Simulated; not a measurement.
# GeH5Sn: atomisation energy from a Python script

How much energy holds GeH5Sn together? A script is to give an atomisation energy; the system is GeH5Sn.

Program: an electronic-structure code through its Python package. Level of theory: CAM-B3LYP/def2-TZVP. These are calculated values, not measurements.

## Step 1: The system

Bond lengths: Ge1–Sn2 2.587 Å, Ge1–H3 1.480 Å, Ge1–H4 1.527 Å, Ge1–H5 1.580 Å, Sn2–H6 1.767 Å, Sn2–H7 1.780 Å. Angles: Ge1–Sn2–H6 111.0°, Ge1–Sn2–H7 108.6°, H6–Sn2–H7 109.0°, Sn2–Ge1–H3 113.0°, Sn2–Ge1–H4 107.1°, Sn2–Ge1–H5 109.5°, H3–Ge1–H4 109.4°, H3–Ge1–H5 111.2°, H4–Ge1–H5 106.3°.

The script holds or builds the structure itself.

## Step 2: The code

tae.py reads:

```python
"""Atomisation energy of GeH5Sn at the given geometry."""

from collections import Counter

import dft as az


def total_energy(molecule, charge=0, unpaired=0):
    calc = molecule.calculation().basis(gaussian="def2-TZVP").functional("CAM-B3LYP")
    if charge:
        calc = calc.charge(charge)
    if unpaired:
        calc = calc.spin("collinear", total=unpaired)
    return calc.run(threads=1).report["free_energy_ev"]


def main() -> None:
    geometry_ang = [
        ("Ge", (-0.5634, -0.8046, -0.4818)),
        ("Sn", (0.6441, 0.7933, 1.1564)),
        ("H", (-0.1832, -2.2221, -0.2913)),
        ("H", (-2.0633, -0.6442, -0.2436)),
        ("H", (-0.2968, -0.3356, -1.9669)),
        ("H", (0.1266, 2.4651, 0.9093)),
        ("H", (2.3972, 0.68, 0.8722)),
    ]
    geh5sn = az.Crystal.molecule()
    for symbol, xyz in geometry_ang:
        geh5sn = geh5sn.atom(symbol, xyz)

    # unpaired electrons of the ground-state atoms
    unpaired = {"Ge": 2, "Sn": 2, "H": 1}
    counts = Counter(site.symbol for site in geh5sn.cartesian_sites)
    atom_energy = {s: total_energy(az.Crystal.molecule().atom(s, (0, 0, 0)), 0, unpaired[s]) for s in counts}
    whole = total_energy(geh5sn, 0, 1)
    for s, e in atom_energy.items():
        print(f"{s:2s} x{counts[s]}  {e:14.5f} eV")
    print(f"GeH5Sn: {whole:.5f} eV")
    split = sum(counts[s] * e for s, e in atom_energy.items()) - whole
    print(f"atomisation energy (no zero-point term): {23.060548 * split:.1f} kcal/mol, {split / sum(counts.values()):.3f} eV an atom")


if __name__ == "__main__":
    main()
```

## Step 3: The input behind the calls

The engine receives this input (first run):

```yaml
crystal:
  periodic: [false, false, false]
  atoms:
    - { symbol: Ge, position_ang: [0.0, 0.0, 0.0] }
basis:
  gaussian:
    orbitals: def2-TZVP
hamiltonian:
  xc: cam_b3lyp
magnetization:
  spin_polarized: true
  initial_magnetization: 2.0
```

## Step 4: Launch

On the command line:

```sh
$ python tae.py
```

Standard output:

```text
Ge x1    -56519.08593 eV
Sn x1     -5829.64875 eV
H  x5       -13.57334 eV
GeH5Sn: -62432.76270 eV
atomisation energy (no zero-point term): 372.7 kcal/mol, 2.309 eV an atom
```

It took 9 s on 1 thread of Arm Neoverse V2, shared host; peak memory 0.48 GiB.

## Step 5: What changed from run to run

The engine's inputs for the other runs:

Run 2, against run 1:

```diff
@@ -4 +4 @@
-    - { symbol: Ge, position_ang: [0.0, 0.0, 0.0] }
+    - { symbol: Sn, position_ang: [0.0, 0.0, 0.0] }
```

Run 3, against run 1:

```diff
@@ -4 +4 @@
-    - { symbol: Ge, position_ang: [0.0, 0.0, 0.0] }
+    - { symbol: H, position_ang: [0.0, 0.0, 0.0] }
@@ -12 +12 @@
-  initial_magnetization: 2.0
+  initial_magnetization: 1.0
```

Run 4, against run 1:

```diff
@@ -4 +4,7 @@
-    - { symbol: Ge, position_ang: [0.0, 0.0, 0.0] }
+    - { symbol: Ge, position_ang: [-0.5634, -0.8046, -0.4818] }
+    - { symbol: Sn, position_ang: [0.6441, 0.7933, 1.1564] }
+    - { symbol: H, position_ang: [-0.1832, -2.2221, -0.2913] }
+    - { symbol: H, position_ang: [-2.0633, -0.6442, -0.2436] }
+    - { symbol: H, position_ang: [-0.2968, -0.3356, -1.9669] }
+    - { symbol: H, position_ang: [0.1266, 2.4651, 0.9093] }
+    - { symbol: H, position_ang: [2.3972, 0.68, 0.8722] }
@@ -12 +18 @@
-  initial_magnetization: 2.0
+  initial_magnetization: 1.0
```

## Step 6: Run by run

From the records of these 4 runs:

```csv
run,system,unpaired or total moment,energy (eV),<S²>,SCF cycles,CPU time (s)
1,Ge,2,-56519.0859,2.00,13,0.73
2,Sn,2,-5829.6488,2.00,13,0.68
3,H,1,-13.5733,0.75,8,0.07
4,GeH5Sn,1,-62432.7627,0.75,17,7
```

Totals carry meaning only in balanced differences at one level of theory.

## Step 7: Summary of results

```
                         quantity           value
atomisation energy, no zero point  372.7 kcal/mol
                    runs compared               4
```

Zero-point motion and spin-orbit terms of the atoms are left out, and both would lower it. 372.7 kcal/mol from the electronic energies, without the zero-point term. Caveats:
- The geometry is a force-field or estimated start, not a minimum of this method, and the basis set is short of its limit. All parts are taken at fixed geometry, without zero-point energy.
- def2 sets replace the cores of elements past krypton by effective core potentials.
- The species is open-shell (spin multiplicity 2).
- The spin-orbit lowering of heavy atoms is left out.
